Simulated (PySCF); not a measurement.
# H2O2SSn: basis, grid and Hamiltonian, part 2 of 2

PySCF 2.14.0; each run moves one setting of the base script, with the edits that it forces. The steps go on from the part before.

### 4 Density fitting def2-universal-jkfit

Variant 2 changes density fitting: none → def2-universal-jkfit.

input.py

```python
from pyscf import gto, scf, mcscf

mol = gto.M(
    atom='Sn 0.0531 0.1282 0; S -0.9411 -1.8478 0; O 1.9648 0.6161 0; O -0.6586 1.9541 0; H 2.5407 -0.1595 0; H 0.0728 2.588 0',
    basis='def2-svp',
    ecp={'Sn': 'def2-svp'},
    charge=0,
    spin=0,
    symmetry=True,
    verbose=4,
)
mf = scf.RHF(mol)
mf = mf.density_fit(auxbasis='def2-universal-jkfit')
mf.kernel()
mc = mcscf.CASCI(mf, 6, 6)
mc.kernel()
mc.analyze()
mf.dip_moment()
print('orbital energies (hartree):', mf.mo_energy[..., max(0, mol.nelec[1]-3):mol.nelec[0]+3].round(4))
```

Launch:

```bash
OMP_NUM_THREADS=1 python input.py
```

Output:

```text
[lines on the frontier levels of each cycle are left out]
[... 4 set-up lines left out, the same as in an earlier log ...]
[INPUT] num. electrons = 56
[... 12 set-up lines left out, the same as in an earlier log ...]
nuclear repulsion = 250.968392149783
[... 11 set-up lines left out, the same as in an earlier log ...]
ecp = {'Sn': 'def2-svp'}
[... 1 set-up line left out, the same as in an earlier log ...]
******** <class 'pyscf.df.df_jk.DFSymAdaptedRHF'> ********
method = DFSymAdaptedRHF
[... 10 set-up lines left out, the same as in an earlier log ...]
direct_scf = False
[... 1 set-up line left out, the same as in an earlier log ...]
    56 free electrons in irreps A' A"
[... 2 set-up lines left out, the same as in an earlier log ...]
******** <class 'pyscf.df.df.DF'> ********
auxbasis = def2-universal-jkfit
init E= -738.027038365978
cycle= 1 E= -760.624579196935  delta_E= -22.6  |g|=  1.9  |ddm|= 6.56
cycle= 2 E= -761.211577069191  delta_E= -0.587  |g|= 1.13  |ddm|= 4.04
cycle= 3 E= -761.535075253373  delta_E= -0.323  |g|= 0.108  |ddm|= 1.42
cycle= 4 E= -761.539429634154  delta_E= -0.00435  |g|= 0.0457  |ddm|= 0.181
cycle= 5 E= -761.540129148931  delta_E= -0.0007  |g|= 0.0169  |ddm|= 0.062
cycle= 6 E= -761.540258884741  delta_E= -0.00013  |g|= 0.00501  |ddm|= 0.0297
cycle= 7 E= -761.540283064062  delta_E= -2.42e-05  |g|= 0.00216  |ddm|= 0.0123
cycle= 8 E= -761.54029065234  delta_E= -7.59e-06  |g|= 0.000689  |ddm|= 0.0101
cycle= 9 E= -761.540291354677  delta_E= -7.02e-07  |g|= 0.000295  |ddm|= 0.00314
cycle= 10 E= -761.540291416736  delta_E= -6.21e-08  |g|= 8.85e-05  |ddm|= 0.000771
cycle= 11 E= -761.540291425558  delta_E= -8.82e-09  |g|= 3.03e-05  |ddm|= 0.000318
cycle= 12 E= -761.540291426596  delta_E= -1.04e-09  |g|= 1.05e-05  |ddm|= 0.000104
cycle= 13 E= -761.540291426742  delta_E= -1.46e-10  |g|= 4.03e-06  |ddm|= 4.02e-05
Extra cycle  E= -761.54029142676  delta_E= -1.73e-11  |g|= 2.3e-06  |ddm|= 1.05e-05
converged SCF energy = -761.54029142676
Symmetries of active orbitals: A' A" A' A" A' A'
Active space CI wfn symmetry = A'

******** <class 'pyscf.mcscf.df.DFSymAdaptedCASCI'> ********
CAS (3e+3e, 6o), ncore = 25, nvir = 51
natorb = False
canonicalization = True
sorting_mo_energy = False
******** <class 'pyscf.fci.direct_spin1_symm.FCISolver'> ********
max. cycles = 200
conv_tol = 1e-08
davidson only = False
linear dependence = 1e-12
level shift = 0.001
max iter space = 12
nroots = 1
pspace_size = 400
spin = None
Input CI wfn symmetry = A'
DFCASCI/DFCASSCF: density fitting for JK matrix and 2e integral transformation
Density matrix diagonal elements [1.9801482  1.97299848 1.98881907 0.02720499 0.01956039 0.01126886]
CASCI converged
CASCI E = -761.558297578780  E(CI) = -7.52397909664273  S^2 = 0.0000000
Natural occ [1.98911312 1.97519588 1.98014619 0.02500759 0.01958691 0.01095031]
Natural orbital (expansion on meta-Lowdin AOs) in CAS space
               #1        #2        #3        #4        #5
0 Sn 4s         -0.00012   0.00000   0.00912  -0.00000   0.01929
0 Sn 5s          0.00219  -0.00000  -0.29974   0.00000  -0.63931
0 Sn 6s         -0.00315   0.00000   0.04291   0.00000  -0.19052
0 Sn 7s          0.00146  -0.00000   0.01197   0.00000   0.17342
0 Sn 4px         0.00000   0.01295  -0.00000   0.02981  -0.00000
0 Sn 4py         0.02103  -0.00000  -0.00859   0.00000   0.00590
0 Sn 4pz         0.00995   0.00000   0.01141  -0.00000  -0.01258
0 Sn 5px         0.00000   0.07376   0.00000   0.16011  -0.00000
0 Sn 5py         0.00372  -0.00000   0.01262   0.00000  -0.00316
0 Sn 5pz         0.00157   0.00000  -0.02272  -0.00000   0.00440
0 Sn 6px        -0.00000  -0.06155  -0.00000  -0.08557   0.00000
0 Sn 6py         0.11549  -0.00000  -0.08837   0.00000  -0.00749
0 Sn 6pz        -0.05306   0.00000  -0.12203  -0.00000   0.03716
0 Sn 7px        -0.00000   0.25323  -0.00000   0.90768   0.00000
0 Sn 7py         0.00342   0.00000   0.06510   0.00000  -0.00557
0 Sn 7pz         0.00314   0.00000  -0.10991  -0.00000   0.00415
0 Sn 4dxy        0.00000   0.12988   0.00000  -0.01184  -0.00000
0 Sn 4dyz        0.00045   0.00000   0.02351  -0.00000   0.17583
0 Sn 4dz^2       0.00000  -0.06413   0.00000   0.00930  -0.00000
0 Sn 4dxz       -0.13592  -0.00000  -0.03487   0.00000   0.05790
0 Sn 4dx2-y2     0.00425  -0.00000  -0.01351  -0.00000   0.00271
0 Sn 5dxy       -0.00000   0.05149   0.00000   0.01470   0.00000
0 Sn 5dyz        0.00015   0.00000  -0.00632   0.00000   0.06829
0 Sn 5dz^2      -0.00000   0.02385  -0.00000   0.00050  -0.00000
0 Sn 5dxz        0.04914   0.00000  -0.00457  -0.00000  -0.00483
0 Sn 5dx2-y2    -0.05554  -0.00000   0.00314   0.00000  -0.01092
1 S 1s           0.00013  -0.00000   0.00017   0.00000  -0.00041
1 S 2s          -0.00102   0.00000   0.00139   0.00000   0.00222
1 S 3s          -0.00537   0.00000  -0.23412  -0.00000  -0.12339
1 S 4s           0.00337   0.00000   0.02850   0.00000  -0.02199
1 S 2px          0.00595  -0.00000   0.00259  -0.00000  -0.00156
1 S 2py         -0.00245  -0.00000   0.00528   0.00000  -0.00280
1 S 2pz          0.00000   0.00662   0.00000  -0.00131  -0.00000
1 S 3px          0.86001   0.00000   0.32216   0.00000  -0.21849
1 S 3py         -0.43420  -0.00000   0.68311   0.00000  -0.44379
1 S 3pz          0.00000   0.93622  -0.00000  -0.29872   0.00000
1 S 4px          0.03892   0.00000   0.01009   0.00000  -0.02903
1 S 4py         -0.01812   0.00000   0.02920   0.00000  -0.05487
1 S 4pz          0.00000   0.05599  -0.00000   0.06929  -0.00000
1 S 3dxy         0.03076   0.00000   0.05578   0.00000  -0.01273
1 S 3dyz        -0.00000   0.05761  -0.00000   0.07090   0.00000
1 S 3dz^2       -0.00041  -0.00000  -0.03976   0.00000   0.01116
1 S 3dxz        -0.00000   0.02999   0.00000   0.03577  -0.00000
1 S 3dx2-y2      0.04342  -0.00000  -0.04626   0.00000   0.00644
2 O 1s          -0.00087   0.00000  -0.00040   0.00000   0.00026
2 O 2s          -0.00414   0.00000   0.00292  -0.00000  -0.15303
2 O 3s           0.00337   0.00000  -0.03549  -0.00000  -0.05644
2 O 2px          0.09286   0.00000   0.29133   0.00000   0.19103
2 O 2py          0.07742  -0.00000   0.24653   0.00000   0.12085
2 O 2pz         -0.00000  -0.09383  -0.00000  -0.11775  -0.00000
2 O 3px         -0.01104   0.00000   0.05488  -0.00000   0.03679
2 O 3py          0.00076  -0.00000   0.00280   0.00000   0.02787
2 O 3pz          0.00000   0.01202   0.00000   0.07757   0.00000
2 O 3dxy         0.00137  -0.00000  -0.00759   0.00000  -0.00334
2 O 3dyz         0.00000   0.00010  -0.00000  -0.00305  -0.00000
2 O 3dz^2        0.00177  -0.00000   0.00746   0.00000   0.00691
2 O 3dxz         0.00000  -0.00329   0.00000  -0.02039  -0.00000
2 O 3dx2-y2      0.00057  -0.00000  -0.00468  -0.00000   0.00134
[... 219 lines left out ...]
pop of  0 Sn 5dx2-y2      0.01648
pop of  1 S 1s            2.00000
pop of  1 S 2s            1.99997
pop of  1 S 3s            1.95184
pop of  1 S 4s            0.01140
pop of  1 S 2px           1.99998
pop of  1 S 2py           1.99994
pop of  1 S 2pz           1.99999
pop of  1 S 3px           1.78103
pop of  1 S 3py           1.41324
pop of  1 S 3pz           1.77536
pop of  1 S 4px           0.00808
pop of  1 S 4py           0.00592
pop of  1 S 4pz           0.01189
pop of  1 S 3dxy          0.01729
pop of  1 S 3dyz          0.01314
pop of  1 S 3dz^2         0.00604
pop of  1 S 3dxz          0.00373
pop of  1 S 3dx2-y2       0.01077
pop of  2 O 1s            1.99997
pop of  2 O 2s            1.75901
pop of  2 O 3s            0.02065
pop of  2 O 2px           1.63009
pop of  2 O 2py           1.66560
pop of  2 O 2pz           1.95188
pop of  2 O 3px           0.01993
pop of  2 O 3py           0.00832
pop of  2 O 3pz           0.01994
pop of  2 O 3dxy          0.00420
pop of  2 O 3dyz          0.00107
pop of  2 O 3dz^2         0.00170
pop of  2 O 3dxz          0.00185
pop of  2 O 3dx2-y2       0.00201
pop of  3 O 1s            1.99997
pop of  3 O 2s            1.76376
pop of  3 O 3s            0.02125
pop of  3 O 2px           1.69359
pop of  3 O 2py           1.59533
pop of  3 O 2pz           1.95010
pop of  3 O 3px           0.01298
pop of  3 O 3py           0.01757
pop of  3 O 3pz           0.01992
pop of  3 O 3dxy          0.00537
pop of  3 O 3dyz          0.00173
pop of  3 O 3dz^2         0.00176
pop of  3 O 3dxz          0.00143
pop of  3 O 3dx2-y2       0.00146
pop of  4 H 1s            0.65702
pop of  4 H 2s            0.02031
pop of  4 H 2px           0.00221
pop of  4 H 2py           0.00173
pop of  4 H 2pz           0.00197
pop of  5 H 1s            0.65077
pop of  5 H 2s            0.02081
pop of  5 H 2px           0.00173
pop of  5 H 2py           0.00232
pop of  5 H 2pz           0.00195
 ** Mulliken atomic charges  **
charge of    0Sn =      2.54287
charge of    1S =     -1.00959
charge of    2O =     -1.08623
charge of    3O =     -1.08622
charge of    4H =      0.31676
charge of    5H =      0.32241
Mulliken spin population analysis on meta-Lowdin AOs:
 ** Mulliken pop on meta-lowdin orthogonal AOs  **
 ** Mulliken pop  **
pop of  0 Sn 4s           0.00000
pop of  0 Sn 5s          -0.00000
pop of  0 Sn 6s          -0.00000
pop of  0 Sn 7s           0.00000
pop of  0 Sn 4px          0.00000
pop of  0 Sn 4py          0.00000
pop of  0 Sn 4pz          0.00000
pop of  0 Sn 5px          0.00000
pop of  0 Sn 5py          0.00000
pop of  0 Sn 5pz          0.00000
pop of  0 Sn 6px          0.00000
pop of  0 Sn 6py          0.00000
pop of  0 Sn 6pz          0.00000
pop of  0 Sn 7px          0.00000
pop of  0 Sn 7py         -0.00000
pop of  0 Sn 7pz          0.00000
pop of  0 Sn 4dxy        -0.00000
pop of  0 Sn 4dyz        -0.00000
pop of  0 Sn 4dz^2       -0.00000
pop of  0 Sn 4dxz        -0.00000
pop of  0 Sn 4dx2-y2     -0.00000
pop of  0 Sn 5dxy         0.00000
pop of  0 Sn 5dyz        -0.00000
pop of  0 Sn 5dz^2       -0.00000
pop of  0 Sn 5dxz         0.00000
pop of  0 Sn 5dx2-y2      0.00000
pop of  1 S 1s           -0.00000
pop of  1 S 2s           -0.00000
pop of  1 S 3s           -0.00000
pop of  1 S 4s           -0.00000
pop of  1 S 2px           0.00000
pop of  1 S 2py          -0.00000
pop of  1 S 2pz          -0.00000
pop of  1 S 3px          -0.00000
pop of  1 S 3py           0.00000
pop of  1 S 3pz          -0.00000
pop of  1 S 4px           0.00000
pop of  1 S 4py           0.00000
pop of  1 S 4pz           0.00000
pop of  1 S 3dxy         -0.00000
pop of  1 S 3dyz          0.00000
pop of  1 S 3dz^2         0.00000
pop of  1 S 3dxz          0.00000
pop of  1 S 3dx2-y2       0.00000
pop of  2 O 1s           -0.00000
pop of  2 O 2s           -0.00000
pop of  2 O 3s           -0.00000
pop of  2 O 2px          -0.00000
pop of  2 O 2py           0.00000
pop of  2 O 2pz           0.00000
pop of  2 O 3px           0.00000
pop of  2 O 3py           0.00000
pop of  2 O 3pz          -0.00000
pop of  2 O 3dxy          0.00000
pop of  2 O 3dyz          0.00000
pop of  2 O 3dz^2         0.00000
pop of  2 O 3dxz          0.00000
pop of  2 O 3dx2-y2       0.00000
pop of  3 O 1s            0.00000
pop of  3 O 2s            0.00000
pop of  3 O 3s            0.00000
pop of  3 O 2px          -0.00000
pop of  3 O 2py           0.00000
pop of  3 O 2pz           0.00000
pop of  3 O 3px           0.00000
pop of  3 O 3py           0.00000
pop of  3 O 3pz           0.00000
pop of  3 O 3dxy         -0.00000
pop of  3 O 3dyz          0.00000
pop of  3 O 3dz^2        -0.00000
pop of  3 O 3dxz         -0.00000
pop of  3 O 3dx2-y2       0.00000
pop of  4 H 1s            0.00000
pop of  4 H 2s            0.00000
pop of  4 H 2px          -0.00000
pop of  4 H 2py          -0.00000
pop of  4 H 2pz           0.00000
pop of  5 H 1s           -0.00000
pop of  5 H 2s           -0.00000
pop of  5 H 2px           0.00000
pop of  5 H 2py           0.00000
pop of  5 H 2pz           0.00000
 ** Mulliken atomic charges  **
charge of    0Sn =     22.00000
charge of    1S =     16.00000
charge of    2O =      8.00000
charge of    3O =      8.00000
charge of    4H =      1.00000
charge of    5H =      1.00000
spop of 0 Sn 4s         0.00000
spop of 0 Sn 5s        -0.00000
spop of 0 Sn 6s        -0.00000
spop of 0 Sn 7s         0.00000
spop of 0 Sn 4px        0.00000
spop of 0 Sn 4py        0.00000
spop of 0 Sn 4pz        0.00000
spop of 0 Sn 5px        0.00000
spop of 0 Sn 5py        0.00000
spop of 0 Sn 5pz        0.00000
spop of 0 Sn 6px        0.00000
spop of 0 Sn 6py        0.00000
spop of 0 Sn 6pz        0.00000
spop of 0 Sn 7px        0.00000
spop of 0 Sn 7py       -0.00000
spop of 0 Sn 7pz        0.00000
spop of 0 Sn 4dxy      -0.00000
spop of 0 Sn 4dyz      -0.00000
spop of 0 Sn 4dz^2     -0.00000
spop of 0 Sn 4dxz      -0.00000
spop of 0 Sn 4dx2-y2   -0.00000
spop of 0 Sn 5dxy       0.00000
spop of 0 Sn 5dyz      -0.00000
spop of 0 Sn 5dz^2     -0.00000
spop of 0 Sn 5dxz       0.00000
spop of 0 Sn 5dx2-y2    0.00000
spop of 1 S 1s         -0.00000
spop of 1 S 2s         -0.00000
spop of 1 S 3s         -0.00000
spop of 1 S 4s         -0.00000
spop of 1 S 2px         0.00000
spop of 1 S 2py        -0.00000
spop of 1 S 2pz        -0.00000
spop of 1 S 3px        -0.00000
spop of 1 S 3py         0.00000
spop of 1 S 3pz        -0.00000
spop of 1 S 4px         0.00000
spop of 1 S 4py         0.00000
spop of 1 S 4pz         0.00000
spop of 1 S 3dxy       -0.00000
spop of 1 S 3dyz        0.00000
spop of 1 S 3dz^2       0.00000
spop of 1 S 3dxz        0.00000
spop of 1 S 3dx2-y2     0.00000
spop of 2 O 1s         -0.00000
spop of 2 O 2s         -0.00000
spop of 2 O 3s         -0.00000
spop of 2 O 2px        -0.00000
spop of 2 O 2py         0.00000
spop of 2 O 2pz         0.00000
spop of 2 O 3px         0.00000
spop of 2 O 3py         0.00000
spop of 2 O 3pz        -0.00000
spop of 2 O 3dxy        0.00000
spop of 2 O 3dyz        0.00000
spop of 2 O 3dz^2       0.00000
spop of 2 O 3dxz        0.00000
spop of 2 O 3dx2-y2     0.00000
spop of 3 O 1s          0.00000
spop of 3 O 2s          0.00000
spop of 3 O 3s          0.00000
spop of 3 O 2px        -0.00000
spop of 3 O 2py         0.00000
spop of 3 O 2pz         0.00000
spop of 3 O 3px         0.00000
spop of 3 O 3py         0.00000
spop of 3 O 3pz         0.00000
spop of 3 O 3dxy       -0.00000
spop of 3 O 3dyz        0.00000
spop of 3 O 3dz^2      -0.00000
spop of 3 O 3dxz       -0.00000
spop of 3 O 3dx2-y2     0.00000
spop of 4 H 1s          0.00000
spop of 4 H 2s          0.00000
spop of 4 H 2px        -0.00000
spop of 4 H 2py        -0.00000
spop of 4 H 2pz         0.00000
spop of 5 H 1s         -0.00000
spop of 5 H 2s         -0.00000
spop of 5 H 2px         0.00000
spop of 5 H 2py         0.00000
spop of 5 H 2pz         0.00000
Mulliken atomic spins:
spin of  0Sn =      0.00000
spin of  1S =     -0.00000
spin of  2O =      0.00000
spin of  3O =      0.00000
spin of  4H =      0.00000
spin of  5H =      0.00000
Dipole moment(X, Y, Z, Debye):  2.77187,  1.17427,  0.00000
orbital energies (hartree): [-0.4533 -0.3639 -0.3622  0.0414  0.0418  0.1273]
```

Run time: 3.5 s. Hardware: 1 thread of Arm Neoverse N1, shared host.

Outcome: E(SCF) = -761.540291 Eh (+0.0059 eV from the base), 13 cycles, E(CAS) − E(SCF) = -0.01801 Eh, μ = 3.01 D (of the SCF density).

Natural occupations of the active orbitals: 1.99, 1.98, 1.98, 0.03, 0.02, 0.01. All lie within 0.1 of a whole number.

### 5 Side by side

What follows sums up all 2 parts.

```
                                 run  E(SCF) (hartree)  from base (eV)  cycles  gap (eV)  SCF dipole (D)  functions                after the SCF
                                base       -761.540507               0      13     10.98            3.01         82  CASCI correlation -0.490 eV
    core potential off (poor choice)      -2198.784781  not comparable      12      7.82            8.94         82  CASCI correlation -0.353 eV
density fitting def2-universal-jkfit       -761.540291         +0.0059      13     10.98            3.01         82  CASCI correlation -0.490 eV
```

Wall time on 1 thread of Arm Neoverse N1, shared host, start-up included: base 3.3 s; core potential off (poor choice) 3 s; density fitting def2-universal-jkfit 3.5 s.

**Reading.** Rows marked «poor choice» come from settings spoiled on purpose.
